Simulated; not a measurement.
# Monolayer WS2 (1H type, a generated structure) with one Cl in place of S in a 2 × 2 cell: what a tunnelling microscope would see

Aim: relax monolayer WS2 (1H type, a generated structure) with one Cl in place of S in a 2 × 2 cell, then simulate its STM images at several biases.

Method: DFT PBE+D3(BJ), scalar-relativistic, plane waves, PAW.

**1. Starting point**

It takes space group P-6m2 (No. 187, hexagonal). Conventional cell: a = 3.439 Å, b = 3.439 Å, c = 21.228 Å, α = 90.00°, β = 90.00°, γ = 120.00°. W (site symmetry -6m2) has 6 S at 2.56 Å as nearest neighbours. S (site symmetry 3m) is surrounded by 3 W at 2.56 Å.

Structure file:

```
W S
1.0
     3.43863    0.00000    0.00000
    -1.71931    2.97794    0.00000
     0.00000    0.00000   21.22826
W S
1 2
Cartesian
  0.0000 0.0000 10.6141
  0.0000 1.9853 12.2283
  0.0000 1.9853 9.0000
```

Free-standing sheet.

**2. Relaxing the sheet and its cell in the plane**

Input file input.yaml:

```yaml
crystal:
  lattice:
    - [3.43862672, 0.0, 0.0]
    - [-1.71931336, 2.97793809, 0.0]
    - [0.0, 0.0, 21.2282575702]
  atoms:
    - { symbol: W, position: [0.0, 0.0, 0.5] }
    - { symbol: S, position: [0.33333333, 0.66666667, 0.5760368005] }
    - { symbol: S, position: [0.33333333, 0.66666667, 0.4239631995] }
basis:
  ecutwfc: 420.0
  fft_grid_basis: typed
kpoints:
  mp_grid: { grid: [12, 12, 1] }
hamiltonian:
  xc: pbe
  dispersion: d3bj
  pseudopotentials: { kind: paw }
scf:
  occupations: { method: gaussian, width: 0.05 }
output:
  forces: true
  eigenvalues: true
  stress: true
efield:
  axis: 3
  dipole_correction: true
  ramp_width: 0.04
relax:
  adjacent_minimum: "off"
  f_tol: 0.02
  max_steps: 60
  cell: { fix: [c, alpha, beta], stress_tol: 0.05 }
```

The run is started by

```
$ dft run input.yaml --threads 4 --pin off --max-ram 8847MiB --backend cpu --events-out ev --progress --plain --runs-dir out
```

Log:

```text
Warning: RAYON_NUM_THREADS=4 ignored (pool sized by the plan → 4); use --threads N
Engine: dft, x86_64-unknown-linux-gnu
Pseudopotentials: kind: paw
Pseudopotential: W, paw, valence charge 14, recommended cutoff 420 eV (normal), W.paw
Pseudopotential: S, paw, valence charge 6, recommended cutoff 420 eV (normal), S.paw
Functional definition: PBE
  parameter kappa = 0.804
  parameter beta = 0.06672455060314922
  exchange = pbe_x(kappa = kappa, mu = beta*pi^2/3)
  correlation = pbe_c(beta = beta)
Crystal: 3 atoms, lattice volume = 217.378 Å³
Basis set: ecut = 420 eV, 4247 PW (Γ), exchange–correlation on 48×48×288 points (8 copies of the dense FFT grid, shifted against one another)
Bands: 17, of which v1, the nominal top of the filled ones, is band 13 counted from 1 (12 counted from 0)
Symmetry: 6 space group operations
k-points: 19 of 144 (time reversal used)
Non-local potential: W, projectors of the file, l = 0: 3, l = 1: 2, l = 2: 2, l = 3: 1
Non-local potential: S, projectors of the file, l = 0: 2, l = 1: 2, l = 2: 2
PAW form: soft (Blöchl's): semilocal exchange-correlation on the pseudo side does not see the compensation charge
PAW one-centre angular grid: W, 590 points (default); XC on 64 Gauss nodes
PAW one-centre angular grid: S, 110 points (default); XC on 64 Gauss nodes
Initial density: superposition of atomic densities (neutral atoms: chi_scale 0, normalization atom), corrected by the library's trained network
Initial wavefunctions: pseudopotential atomic-orbital guess
Functional: x = pbe(κ = 0.804, μ = 0.2195149727645171), c = pbe(β = 0.06672455060314922)
SCF iter   1: F=—  HF=-12191.439686 eV  |F-HF|=—  |Δ(HF+E_count)|=         —  Δρ=2.61e-3  dr2=1.15e-2  ethr=1.77e-3  p=0.000 e·Å  D=2.94e-14 V/Å  ΔV_dip=-0.00 eV  dr2_dipole=6.15e-10  V_vac-E_F(+/−)=5.34/5.34 eV  ⟨swp⟩=8.8  Hψ=2037  notcnv=0
efield: sawtooth ramp at fractional position 0.9800 (placed from the atoms, in the widest stretch of the axis that holds none; the zero of the levels goes with the place), width 0.0400; the density the first Hamiltonian is built on has a dipole p = 0.000 e·Å; the dipole correction subtracts the counter field D = 2.94e-14 V/Å, which shifts the + side's vacuum level by -0.00 eV against the − side's; the planar-averaged density in the ramp window peaks in size at 1.2e-5 e/Å³
preconditioner: auto → none  [insulator: Δε(μ)=0.926 eV  Ē_g=7.525 eV  σ=0.050 eV  W_gap=1.00  n_scr=12 (ndim 8)  ℏωp=10.7 eV  f_vac=0.679  D(μ)=0.00/eV (n_scr^D=0)  ε∞_Penn≈3.0]
SCF iter   2: F=—  HF=-12191.451632 eV  |F-HF|=—  |Δ(HF+E_count)|=   1.19e-2  Δρ=2.40e-3  dr2=3.38e-2  ethr=4.41e-5  p=-0.000 e·Å  D=-1.60e-5 V/Å  ΔV_dip=0.00 eV  dr2_dipole=7.48e-10  V_vac-E_F(+/−)=5.10/5.10 eV  ⟨swp⟩=2.3  Hψ=764  notcnv=0
SCF iter   3: F=—  HF=-12191.448334 eV  |F-HF|=—  |Δ(HF+E_count)|=   3.30e-3  Δρ=1.17e-3  dr2=3.91e-3  ethr=4.41e-5  p=-0.000 e·Å  D=-8.82e-6 V/Å  ΔV_dip=0.00 eV  dr2_dipole=2.67e-11  V_vac-E_F(+/−)=5.24/5.24 eV  ⟨swp⟩=2.0  Hψ=531  notcnv=0
SCF iter   4: F=—  HF=-12191.449441 eV  |F-HF|=—  |Δ(HF+E_count)|=   1.11e-3  Δρ=3.25e-4  dr2=1.41e-4  ethr=1.50e-5  p=0.000 e·Å  D=1.89e-6 V/Å  ΔV_dip=-0.00 eV  dr2_dipole=3.30e-10  V_vac-E_F(+/−)=5.16/5.16 eV  ⟨swp⟩=2.1  Hψ=402  notcnv=0
SCF iter   5: F=—  HF=-12191.449555 eV  |F-HF|=—  |Δ(HF+E_count)|=   1.14e-4  Δρ=6.93e-5  dr2=3.64e-6  ethr=5.41e-7  p=0.000 e·Å  D=1.49e-5 V/Å  ΔV_dip=-0.00 eV  dr2_dipole=1.19e-8  V_vac-E_F(+/−)=5.15/5.15 eV  ⟨swp⟩=2.0  Hψ=492  notcnv=0
SCF iter   6: F=—  HF=-12191.449544 eV  |F-HF|=—  |Δ(HF+E_count)|=   1.12e-5  Δρ=1.56e-5  dr2=1.74e-6  ethr=1.40e-8  p=-0.000 e·Å  D=-7.82e-5 V/Å  ΔV_dip=0.00 eV  dr2_dipole=4.09e-7  V_vac-E_F(+/−)=5.15/5.15 eV  ⟨swp⟩=2.1  Hψ=553  notcnv=0
SCF iter   7: F=—  HF=-12191.449544 eV  |F-HF|=—  |Δ(HF+E_count)|=   1.75e-7  Δρ=1.42e-5  dr2=2.78e-6  ethr=6.70e-9  p=0.000 e·Å  D=1.03e-4 V/Å  ΔV_dip=-0.00 eV  dr2_dipole=6.84e-7  V_vac-E_F(+/−)=5.15/5.15 eV  ⟨swp⟩=2.1  Hψ=430  notcnv=0
SCF iter   8: F=-12191.449544 eV  HF=-12191.449544 eV  |F-HF|=1.63e-9  |Δ(HF+E_count)|=   2.25e-7  Δρ=2.79e-6  dr2=5.58e-8  ethr=3.85e-10  p=0.000 e·Å  D=1.43e-5 V/Å  ΔV_dip=-0.00 eV  dr2_dipole=1.27e-8  V_vac-E_F(+/−)=5.15/5.15 eV  ⟨swp⟩=5.9  Hψ=1707  notcnv=0
SCF 1 converged in 8 iterations: F = -12191.449544 eV  dr2 = 5.58e-8
relax step   1: F+E_penalty+E_count = -12191.44954398 eV  Δ(F+E_penalty+E_count) = +0.000e0 eV  max|allowed force component| = 1.966e0 eV/Å  Δτ_max = 0.0000 Å  P = -5.991 GPa  Ω = 217.378 Å³  fix = [c, alpha, beta]  reactions: c -4.682 GPa  (8 SCF iters, dr2 threshold 1.00e-7 eV, accepted)
[... 16 lines left out ...]
relax step   2: F+E_penalty+E_count = -12192.08181565 eV  Δ(F+E_penalty+E_count) = -6.323e-1 eV  max|allowed force component| = 1.921e0 eV/Å  Δτ_max = 0.1646 Å  P = +0.879 GPa  Ω = 196.722 Å³  energy of the carried Pulay correction = +7.084e-4 eV  fix = [c, alpha, beta]  reactions: c +4.530 GPa  (8 SCF iters, dr2 threshold 3.00e-7 eV, accepted)
[... 15 lines left out ...]
relax step   3: F+E_penalty+E_count = -12192.32170120 eV  Δ(F+E_penalty+E_count) = -2.399e-1 eV  max|allowed force component| = 3.738e-1 eV/Å  Δτ_max = 0.1660 Å  P = +0.467 GPa  Ω = 177.063 Å³  energy of the carried Pulay correction = +1.452e-3 eV  fix = [c, alpha, beta]  reactions: c -1.098 GPa  (9 SCF iters, dr2 threshold 3.00e-7 eV, accepted)
[... 14 lines left out ...]
relax step   4: F+E_penalty+E_count = -12192.35871209 eV  Δ(F+E_penalty+E_count) = -3.701e-2 eV  max|allowed force component| = 1.324e-1 eV/Å  Δτ_max = 0.0364 Å  P = -0.394 GPa  Ω = 184.716 Å³  energy of the carried Pulay correction = +1.154e-3 eV  fix = [c, alpha, beta]  reactions: c -0.367 GPa  (8 SCF iters, dr2 threshold 3.00e-7 eV, accepted)
[... 12 lines left out ...]
relax step   5: F+E_penalty+E_count = -12192.36064588 eV  Δ(F+E_penalty+E_count) = -1.934e-3 eV  max|allowed force component| = 3.330e-2 eV/Å  Δτ_max = 0.0047 Å  P = +0.050 GPa  Ω = 183.513 Å³  energy of the carried Pulay correction = +1.200e-3 eV  fix = [c, alpha, beta]  reactions: c +0.087 GPa  (6 SCF iters, dr2 threshold 3.00e-7 eV, accepted)
[... 11 lines left out ...]
relax step   6: F+E_penalty+E_count = -12192.36070105 eV  Δ(F+E_penalty+E_count) = -5.517e-5 eV  max|allowed force component| = 2.361e-4 eV/Å  Δτ_max = 0.0016 Å  P = -0.002 GPa  Ω = 183.514 Å³  energy of the carried Pulay correction = +1.200e-3 eV  fix = [c, alpha, beta]  reactions: c -0.004 GPa  (6 SCF iters, dr2 threshold 6.93e-8 eV, accepted)
[... 13 lines left out ...]
relax step   7: F+E_penalty+E_count = -12192.35960982 eV  Δ(F+E_penalty+E_count) = +1.091e-3 eV  max|allowed force component| = 6.123e-4 eV/Å  Δτ_max = 0.0000 Å  P = -0.002 GPa  Ω = 183.514 Å³  fix = [c, alpha, beta]  reactions: c -0.003 GPa  stress off target by 1.84e-3 GPa on what of the cell is left free  SCF on the basis re-selected at this cell (its energy is not comparable with the rows above)  (8 SCF iters)
basis re-selected at this cell: Δ(F+E_penalty+E_count) = +1.091e-3 eV, ΔP = -0.000 GPa vs the last step (what re-selecting the basis moved, of the pressure what is left beyond the Pulay correction that the steps carried, after the strain that the cell walked since its last selection, with what the two solves' SCF thresholds leave and, on support functions, any second-order correction that the steps lacked; it is no measure of the basis error at this ecutwfc). This SCF's stress stands 1.84e-3 GPa from its target on what of the cell is left free (relax.cell.stress_tol is 5.00e-2 GPa) and its largest allowed force component is 6.12e-4 eV/Å (relax.f_tol is 2.00e-2 eV/Å): within both
SCF converged after 8 iterations
Free energy (F): -12192.359610 eV
Harris-Foulkes:  -12192.359610 eV  (|F-HF|=2.91e-11)
Internal energy: -12192.359610 eV  (E = F + TS)
E sigma→0 (E₀):  -12192.359610 eV
Fermi energy:    0.140251 eV
Dipole field:    D = -0.000000 V/Å  (p = -0.000000 e·Å, saw-weighted, corrected)
Work function:   Φ+ = 4.7267 eV   Φ− = 4.7267 eV
Levels:          The Fermi level and band energies are counted from a zero that moves with the ramp; work functions are not
--- Per-component energies (eV) ---
  E_band       = -495.546534
  E_kinetic    = 666.303090
  E_local      = -17328.750958  (includes V_loc(G=0)·N_el)
  E_nonlocal   = 57.290723
  E_hartree    = 8329.831410
  E_xc         = -462.121546
  E_vxc        = -414.960209  (∫ρ·V_xc dr)
  E_paw        = -9763.128012  (= ΣΔE_a)
  E_vpaw       = -135.091790  (= ΣTr[D̂ρ^β])
  E_aug_tail   = -0.000062  (compensation charges beyond the density's cutoff)
  E_efield     = 0.000000  (sawtooth field / dipole correction)
  E_vefield    = 0.000000  (∫n·V_field dr)
  E_ewald      = 6309.146474
  E_disp       = -0.930729  (pairwise vdW)
  E_smearing   = -0.000000  (= −TS)
  E_closure    = -0.000000  (closes the sum)
  Σ components = -12192.359610   (vs F -12192.359610, Δ=0.00e0)
--- Forces (eV/Å), atoms counted from 1 ---
  atom   1  W      0.00000000    -0.00000000    -0.00000991
  atom   2  S      0.00000000     0.00000000     0.00061236
  atom   3  S      0.00000000     0.00000000    -0.00060229
  max |Σ_I F_I| component: 1.57e-7 eV/Å
--- Stress (GPa, compression-positive) ---
       -0.001843       0.000000       0.000000
        0.000000      -0.001843      -0.000000
        0.000000      -0.000000      -0.002528
  P = ⅓ Tr σ = -0.0021 GPa (-0.021 kbar)
--- Band table (eV; the first three rows and the last of 19) ---
  k-point 0: bands = ["-74.7495", "-39.0442", "-38.8665", "-38.8665", "-15.6495", "-14.0160", "-7.2400", "-3.6344", "-3.6344", "-3.0127", "-2.3867", "-2.3867", "-0.9518", "2.1199", "2.1199", "2.2520", "2.2520"]
  k-point 1: bands = ["-74.7482", "-39.0398", "-38.8912", "-38.8722", "-15.5321", "-13.9721", "-7.0990", "-3.9385", "-3.5190", "-3.3831", "-2.5715", "-2.2250", "-1.0010", "1.9549", "2.0174", "2.1478", "2.3362"]
  k-point 2: bands = ["-74.7448", "-39.0276", "-38.9580", "-38.8878", "-15.1975", "-13.8474", "-6.7197", "-4.6416", "-4.0247", "-3.2015", "-3.0014", "-2.2420", "-1.2431", "1.5231", "1.9246", "2.0287", "2.8294"]
  k-point 18: bands = ["-74.7285", "-39.1340", "-39.0992", "-38.9690", "-13.1309", "-13.0597", "-6.6438", "-6.2198", "-5.3470", "-4.7150", "-4.1073", "-3.2485", "-0.8196", "1.1001", "2.4734", "3.2513", "4.8191"]
--- Relaxed structure (6 steps of the walk, 6 accepted, 1 SCFs on fresh bases) ---
  F+E_penalty+E_count = -12192.35960982 eV   max|allowed force component| = 6.123e-4 eV/Å   (the final SCF, on the basis selected at the relaxed cell)
  cell:  # Å, volume = 183.5143 Å³
    - [3.1594573783252393, 2.3497007523994317e-33, -2.316275480437888e-80]
    - [-1.5797286891626197, 2.7361703518038394, 2.0541042924689757e-80]
    - [-1.4299456305168267e-79, 6.3869053549684015e-80, 21.2282575702]
  atoms:
    - { symbol: W, position: [3.700744199664853e-17, 3.289549685743081e-17, 0.500000009560937] }
    - { symbol: S, position: [0.3333333333333334, 0.6666666666666667, 0.574241221091798] }
    - { symbol: S, position: [0.3333333333333334, 0.6666666666666667, 0.4257587693472648] }
```

It took 14 s on 4 threads of Intel Xeon Platinum 8259CL at 2.50GHz (Skylake/Cascade Lake), shared host; peak memory 0.56 GiB.

The steps of the relaxation:

```csv
step,E - E(step 1) (eV/cell),largest force component (eV/Å)
1,0.0000,1.9665
2,-0.6323,1.9207
3,-0.8722,0.3738
4,-0.9092,0.1324
5,-0.9111,0.0333
6,-0.9112,0.0002
7,-0.9101,0.0006
```

Step 1 is the start. Step 7 repeats the geometry before it on a plane-wave basis chosen anew for that cell, so its energy need not be comparable with the rows above.

|  | before | after | change |
| --- | --- | --- | --- |
| a (Å) | 3.439 | 3.159 | -8.1 % |
| b (Å) | 3.439 | 3.159 | -8.1 % |
| γ (°) | 120.00 | 120.00 | -0.0 % |
| thickness between outer atoms (Å) | 3.228 | 3.152 | -2.4 % |

A dipole layer in the vacuum cancels the field that periodic copies would set up if the slab's two faces differ.

This gives gap on the mesh 1.92 eV.

**3. The cell for the images**

Cl in place of S before relaxation. Its planes from the bottom up:

```
plane  atoms per cell  height over the lowest (Å)
    1              S4                        0.00
    2              W4                        1.58
    3            S3Cl                        3.15
```

[end of part 1 of 3]
